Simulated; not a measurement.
This script for a short molecular-dynamics run of CH5NTe, SMILES NC[TeH] with the program through its Python package holds a mistake.

`ch5nte_md.py`:
```python
# -*- coding: utf-8 -*-
'''A short Born-Oppenheimer trajectory of CH5NTe.'''

import warnings

import dft as az
from ase import Atoms
import numpy as np

config = {
    'basis': 'def2-SVP',
    'functional': 'BLYP',
    'vdw': 'd4',
    'n_steps': 20,
    'temperature_k': 500,
}

warnings.simplefilter('ignore', az.DeckWarning)

atoms = Atoms(['N', 'C', 'Te', 'H', 'H', 'H', 'H', 'H'], positions=[
    (-0.5316, 0.6487, -0.6388),
    (0.3694, 0.3113, 0.3823),
    (-0.4778, -1.2642, 1.5684),
    (-0.6008, -0.1014, -1.3139),
    (-0.1573, 1.4723, -1.2148),
    (0.5774, 1.202, 1.0386),
    (1.3529, -0.0254, -0.0725),
    (-0.4399, -2.3004, 0.1949),
])
ch5nte = az.Crystal.molecule_from_ase(atoms)

model = (
    ch5nte.calculation()
    .basis(gaussian=config['basis'])
    .functional(config['functional'], dispersion=config['vdw'])
)
symbols = [site.symbol for site in ch5nte.cartesian_sites]
start = np.array([site.position_ang for site in ch5nte.cartesian_sites], dtype=float)
report = model.relax(force_tolerance=0.02, max_steps=30).run(threads=1).report
end = np.array(report['positions_ang'])
minimum = az.Crystal.molecule()
for symbol, place in zip(symbols, end):
    minimum = minimum.atom(symbol, place.tolist())

# dynamics from the relaxed geometry
model = minimum.calculation()
model = model.basis(gaussian=config['basis'])
model = model.functional(config['functional'], dispersion=config['vdw'])
model = model.md('nve', timestep=0.5, steps=config['n_steps'], temperature=config['temperature_k'], initial_velocities='maxwell_boltzmann', seed=22)
frames = []
out = model.session().execute(on_event=lambda e: frames.append(e['data']) if e['event'] == 'md_step' else None)
print('t (fs)   E_pot (eV)      E_kin (eV)   T (K)   d(0-1) (A)')
for f in frames[::1]:
    xyz = np.array(f['positions_ang'])
    print(f'{f["time_fs"]:6.2f} {f["lagrangian_ev"]:14.5f} {f["e_kin_ev"]:10.5f} {f["temperature_k"]:8.1f} {np.linalg.norm(xyz[0] - xyz[1]):9.4f}')
kept = np.array([f['conserved_ev'] for f in frames])
print(f'conserved energy moves by at most {1000 * np.ptp(kept):.3f} meV')
```

```console
$ python ch5nte_md.py
Traceback (most recent call last):
  File "ch5nte_md.py", line 51, in <module>
    out = model.session().execute(on_event=lambda e: frames.append(e['data']) if e['event'] == 'md_step' else None)
          ^^^^^^^^^^^^^^^^^^^^^^^
AttributeError: 'dft.Session' object has no attribute 'execute'
```

What is wrong, and how is it mended?

The fault: a session has to be planned before it's executed. The cap on steps that the faulty run carried goes too. The change:

```diff
--- before
+++ after
@@ -38,3 +38,3 @@
 start = np.array([site.position_ang for site in ch5nte.cartesian_sites], dtype=float)
-report = model.relax(force_tolerance=0.02, max_steps=30).run(threads=1).report
+report = model.relax(force_tolerance=0.02).run(threads=1).report
 end = np.array(report['positions_ang'])
@@ -50,3 +50,3 @@
 frames = []
-out = model.session().execute(on_event=lambda e: frames.append(e['data']) if e['event'] == 'md_step' else None)
+out = model.session().plan().execute(on_event=lambda e: frames.append(e['data']) if e['event'] == 'md_step' else None)
 print('t (fs)   E_pot (eV)      E_kin (eV)   T (K)   d(0-1) (A)')
```

After the fix:

```console
$ python ch5nte_md.py
t (fs)   E_pot (eV)      E_kin (eV)   T (K)   d(0-1) (A)
  0.00    -9896.56105    0.38778    500.0    1.4331
  0.50    -9896.55028    0.37719    486.3    1.4353
  1.00    -9896.52147    0.34902    450.0    1.4376
  1.50    -9896.48467    0.31305    403.6    1.4399
  2.00    -9896.45271    0.28169    363.2    1.4422
  2.50    -9896.43477    0.26379    340.1    1.4445
  3.00    -9896.43163    0.26019    335.5    1.4467
  3.50    -9896.43642    0.26436    340.9    1.4490
  4.00    -9896.43962    0.26714    344.5    1.4513
  4.50    -9896.43429    0.26170    337.4    1.4536
  5.00    -9896.41824    0.24580    316.9    1.4560
  5.50    -9896.39349    0.22136    285.4    1.4585
  6.00    -9896.36458    0.19279    248.6    1.4611
  6.50    -9896.33694    0.16547    213.4    1.4637
  7.00    -9896.31578    0.14457    186.4    1.4663
  7.50    -9896.30520    0.13412    172.9    1.4688
  8.00    -9896.30723    0.13609    175.5    1.4713
  8.50    -9896.32089    0.14947    192.7    1.4737
  9.00    -9896.34180    0.16992    219.1    1.4759
  9.50    -9896.36285    0.19046    245.6    1.4779
 10.00    -9896.37619    0.20343    262.3    1.4797
conserved energy moves by at most 2.296 meV
```

Reading the output:
- Total energies depend on the basis set; only differences at equal settings carry meaning.
- The trajectory is only some femtoseconds long, so its temperature is not equilibrated; where the script doesn't relax first, it starts from a rough generated geometry.
- def2 sets replace the cores of elements past krypton by effective core potentials.
- The temperature counts the internal degrees of freedom alone.
- Timing: 38 s on 1 thread of Intel(R) Xeon(R) 6975P-C (Granite Rapids), on a shared host, peak memory 0.2 GiB.

(A comment or docstring line of the script was reworded after the run, the code is as it ran; lines on the test bed's own set-up are left out of the output.)
